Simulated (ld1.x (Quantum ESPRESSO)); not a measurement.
# A PAW potential for Mg, from input to tests

Do these settings give a usable potential? It is generated, then checked for transferability, scattering, ghosts and hardness.

The numbers are computed with ld1.x (Quantum ESPRESSO) 7.5 (PBE, scalar-relativistic, spin-unpolarised reference atom).

## 1. Starting point

The settings as typed:

- element: magnesium (Mg, Z = 12)
- type: PAW
- frozen core: [He]
- valence charge: 10
- reference configuration: 2s2 2p6 3s0 3p0 (charge +2)
- partial waves: 2s (bound): rcut 0.95, rcutus 1.10 bohr; 3s (bound, empty): rcut 0.95, rcutus 1.10 bohr; 2p (bound): rcut 1.00, rcutus 1.10 bohr; 3p (bound, empty): rcut 1.00, rcutus 1.10 bohr; 3d channel at 0.3 Ry: rcut 0.95, rcutus 1.15 bohr; 3d channel at 1.6 Ry: rcut 0.95, rcutus 1.15 bohr
- local potential: all-electron potential smoothed inside 0.95 bohr (lloc = -1)
- core correction: not asked for
- augmentation charge: PSQ, inside the norm-conserving radii

An earlier all-electron run gives the scale for the radii.

All-electron outer shells of the reference configuration (PBE, scalar-relativistic, ld1.x):

| shell | level (eV) | outermost node (bohr) | outermost maximum (bohr) |
| --- | --- | --- | --- |
| 2s | -99.97 | 0.18 | 0.54 |
| 2p | -66.71 | – | 0.48 |
| 3s | -18.31 | 0.88 | 2.12 |
| 3p | -12.89 | 0.91 | 2.47 |
| 3d | -7.08 | – | 3.37 |
| 4f | -3.44 | – | 7.79 |

## 2. The generation run

Mg.in reads:

```
 &input
   title='Mg', zed=12., rel=1, dft='PBE', iswitch=3,
   config='[Ne] 3s0 3p0 3d-2',
   nld=3, rlderiv=1.25, eminld=-9.0, emaxld=5.0, deld=0.04
 /
 &inputp
   pseudotype=3, lpaw=.true., tm=.true., lloc=-1, rcloc=0.95,
   nlcc=.false.,
   which_augfun='PSQ', rmatch_augfun_nc=.true.,
   file_pseudopw='Mg.UPF', file_wfcaegen='ae.wfc', file_wfcncgen='nc.wfc', file_beta='beta', file_chi='chi', file_wfcusgen='us.wfc'
 /
6
2S  1  0   2.00   0.00  0.95  1.10  0.0
3S  2  0   0.00   0.00  0.95  1.10  0.0
2P  2  1   6.00   0.00  1.00  1.10  0.0
3P  3  1   0.00   0.00  1.00  1.10  0.0
3D  3  2  -2.00   0.30  0.95  1.15  0.0
3D  3  2  -2.00   1.60  0.95  1.15  0.0
 &test
   configts(1)='2s2 2p6 3s0 3p0'
 /
```

Started as:

```bash
$ ld1.x < Mg.in > Mg.out
```

What the program wrote to Mg.out (without the banner and most projector matrices):

```text
     Program LD1 v.7.5
     --------------------------- All-electron run ----------------------------

     Mg
     scalar relativistic calculation

     atomic number is 12.00
     dft =PBE   lsd =0 sic =0 latt =0  beta=0.20 tr2=1.0E-14
     Exchange-correlation= PBE
                           (   1   4   3   4   0   0   0)
     mesh =1129 r(mesh) = 100.99726 a.u. xmin = -7.00 dx = 0.01250
     1 Ry =  13.60569312 eV, c = 137.03599908

     n l     nl                  e(Ry)          e(Ha)          e(eV)
     1 0     1S 1( 2.00)       -94.0937       -47.0469     -1280.2103
     2 0     2S 1( 2.00)        -7.3475        -3.6738       -99.9683
     2 1     2P 1( 6.00)        -4.9028        -2.4514       -66.7055
     3 0     3S 1( 0.00)        -1.3454        -0.6727       -18.3052
     3 1     3P 1( 0.00)        -0.9473        -0.4736       -12.8886

     final scf error:  3.7E-15 reached in  29 iterations

     Etot =    -398.871176 Ry,    -199.435588 Ha,   -5426.918820 eV

     Ekin =     399.382683 Ry,     199.691341 Ha,    5433.878223 eV
     Encl =    -942.158168 Ry,    -471.079084 Ha,  -12818.714910 eV
     Eh   =     175.811421 Ry,      87.905711 Ha,    2392.036248 eV
     Exc  =     -31.907112 Ry,     -15.953556 Ha,    -434.118381 eV

     normalization and overlap integrals

     s(1S/1S) =  1.000000  <r> =   0.1306  <r2> =    0.0230  r(max) =   0.0854
     s(2S/2S) =  1.000000  <r> =   0.6949  <r2> =    0.5809  r(max) =   0.5434
     s(2P/2P) =  1.000000  <r> =   0.6838  <r2> =    0.5983  r(max) =   0.4796
     s(3S/3S) =  1.000000  <r> =   2.4634  <r2> =    6.9648  r(max) =   2.1225
     s(3P/3P) =  1.000000  <r> =   2.9200  <r2> =    9.9044  r(max) =   2.4660

     ------------------------ End of All-electron run ------------------------

     --------------------- Generating PAW atomic setup --------------------

      Generating local potential from pseudized AE potential:
      Matching radius rcloc =   0.9500

      Local pseudo, rcloc= 0.942 Estimated cut-off energy=    26.28 Ry

      Computing core charge for PAW:

       r > 0.19 : true rho core
       r < 0.19 : rho core = a sin(br)/r    a=  47.13  b=  13.08

      Integrated core pseudo-charge :   1.09
      Wfc-us  2S rcutus= 1.094  Estimated cut-off energy=    43.16 Ry
      Wfc-us  3S rcutus= 1.094  Estimated cut-off energy=    88.13 Ry
      Wfc-us  2P rcutus= 1.094  Estimated cut-off energy=    67.86 Ry
      Wfc-us  3P rcutus= 1.094  Estimated cut-off energy=   126.69 Ry
      Wfc-us  3D rcutus= 1.150  Estimated cut-off energy=    79.26 Ry
      Wfc-us  3D rcutus= 1.150  Estimated cut-off energy=    80.81 Ry

     Required augmentation: PSQ   radius:    1.150000

     Q pseudized with Bessel functions
     Expected ecutrho=     431.4625 due to l1=  2   l2=  2

     Estimated PAW energy = -139.601426 Ryd

     The PAW screened D coefficients
     1.07676     1.08989     0.00000     0.00000     0.00000     0.00000
     1.08989     0.35386     0.00000     0.00000     0.00000     0.00000
     0.00000     0.00000    -4.13817    -0.89764     0.00000     0.00000
     0.00000     0.00000    -0.89764    -0.51005     0.00000     0.00000
     0.00000     0.00000     0.00000     0.00000    -0.06825    -0.07362
     0.00000     0.00000     0.00000     0.00000    -0.07362    -0.07789

     The PAW descreened D coefficients (US)
     0.85971    -0.24235     0.00000     0.00000     0.00000     0.00000
    -0.24235    -0.60603     0.00000     0.00000     0.00000     0.00000
     0.00000     0.00000     3.37886    -0.02439     0.00000     0.00000
     0.00000     0.00000    -0.02439    -0.69628     0.00000     0.00000
     0.00000     0.00000     0.00000     0.00000    -0.00580     0.00033
     0.00000     0.00000     0.00000     0.00000     0.00033     0.00903

     ------------------- End of pseudopotential generation -------------------

     [... the all-electron block is printed once more ...]


     Computing logarithmic derivative in   1.24778
     Computing logarithmic derivative in   1.24778
     Computing the partial wave expansion
     R is outside the sphere for l=    0 j= 0.00
     R is outside the sphere for l=    0 j= 0.00
     R is outside the sphere for l=    1 j= 0.00
     R is outside the sphere for l=    1 j= 0.00
     R is outside the sphere for l=    2 j= 0.00
     R is outside the sphere for l=    2 j= 0.00

     ---------------------- Testing the pseudopotential ----------------------

     Mg
     scalar relativistic calculation

     atomic number is 12.00   valence charge is 10.00
     dft = SLA  PW   PBX  PBC   lsd =0 sic =0 latt =0  beta=0.20 tr2=1.0E-14
     mesh =1129 r(mesh) = 100.99726 xmin = -7.00 dx = 0.01250

     n l     nl             e AE (Ry)        e PS (Ry)    De AE-PS (Ry)
     1 0     2S   1( 2.00)       -7.34754       -7.34753       -0.00000
     2 1     2P   1( 6.00)       -4.90276       -4.90277        0.00001
     2 0     3S   1( 0.00)       -1.34541       -1.34540       -0.00001
     3 1     3P   1( 0.00)       -0.94730       -0.94728       -0.00001

     eps = 8.8E-18  iter =  4

     Etot =    -398.871176 Ry,    -199.435588 Ha,   -5426.918820 eV
     Etotps =  -139.601445 Ry,     -69.800723 Ha,   -1899.374425 eV

     Ekin =     129.302339 Ry,      64.651169 Ha,    1759.247940 eV
     Encl =    -322.683601 Ry,    -161.341801 Ha,   -4390.334058 eV
     Ehrt =      85.686926 Ry,      42.843463 Ha,    1165.830024 eV
     Ecxc =     -31.907109 Ry,     -15.953554 Ha,    -434.118331 eV

     ---------------------- End of pseudopotential test ----------------------
```

Run time: 1.7 s. Hardware: 1 thread of Neoverse-V1, shared host. This counts the later configuration tests of the new file too.

Partial waves on a coarse radial grid (AE all-electron, PS pseudo):

| r (bohr) | 2s AE | 2s PS | 3p AE | 3p PS |
| --- | --- | --- | --- | --- |
| 0.057 | -0.5542 | 0.2067 | -0.0359 | -0.0126 |
| 0.115 | -0.4140 | 0.4102 | -0.1054 | -0.0492 |
| 0.172 | -0.0506 | 0.5969 | -0.1733 | -0.1031 |
| 0.230 | 0.3424 | 0.7676 | -0.2287 | -0.1678 |
| 0.288 | 0.6767 | 0.9140 | -0.2664 | -0.2329 |
| 0.345 | 0.9242 | 1.0307 | -0.2864 | -0.2881 |
| 0.402 | 1.0922 | 1.1184 | -0.2913 | -0.3273 |
| 0.460 | 1.1923 | 1.1772 | -0.2831 | -0.3459 |
| 0.518 | 1.2355 | 1.2063 | -0.2643 | -0.3416 |
| 0.575 | 1.2358 | 1.2078 | -0.2377 | -0.3168 |
| 0.632 | 1.2061 | 1.1858 | -0.2051 | -0.2757 |
| 0.690 | 1.1544 | 1.1431 | -0.1673 | -0.2226 |
| 0.747 | 1.0901 | 1.0858 | -0.1270 | -0.1651 |
| 0.805 | 1.0165 | 1.0165 | -0.0838 | -0.1062 |
| 0.862 | 0.9406 | 0.9421 | -0.0402 | -0.0510 |
| 0.920 | 0.8625 | 0.8639 | 0.0047 | 0.0009 |
| 0.977 | 0.7873 | 0.7879 | 0.0488 | 0.0480 |
| 1.035 | 0.7137 | 0.7138 | 0.0932 | 0.0932 |
| 1.092 | 0.6452 | 0.6452 | 0.1359 | 0.1359 |
| 1.150 | 0.5800 | 0.5800 | 0.1783 | 0.1783 |
| 1.208 | 0.5197 | 0.5197 | 0.2191 | 0.2191 |
| 1.265 | 0.4652 | 0.4652 | 0.2577 | 0.2577 |
| 1.322 | 0.4154 | 0.4154 | 0.2946 | 0.2946 |
| 1.380 | 0.3695 | 0.3695 | 0.3303 | 0.3303 |
| 1.438 | 0.3279 | 0.3279 | 0.3640 | 0.3640 |
| 1.495 | 0.2911 | 0.2911 | 0.3951 | 0.3951 |

[end of part 1 of 2]
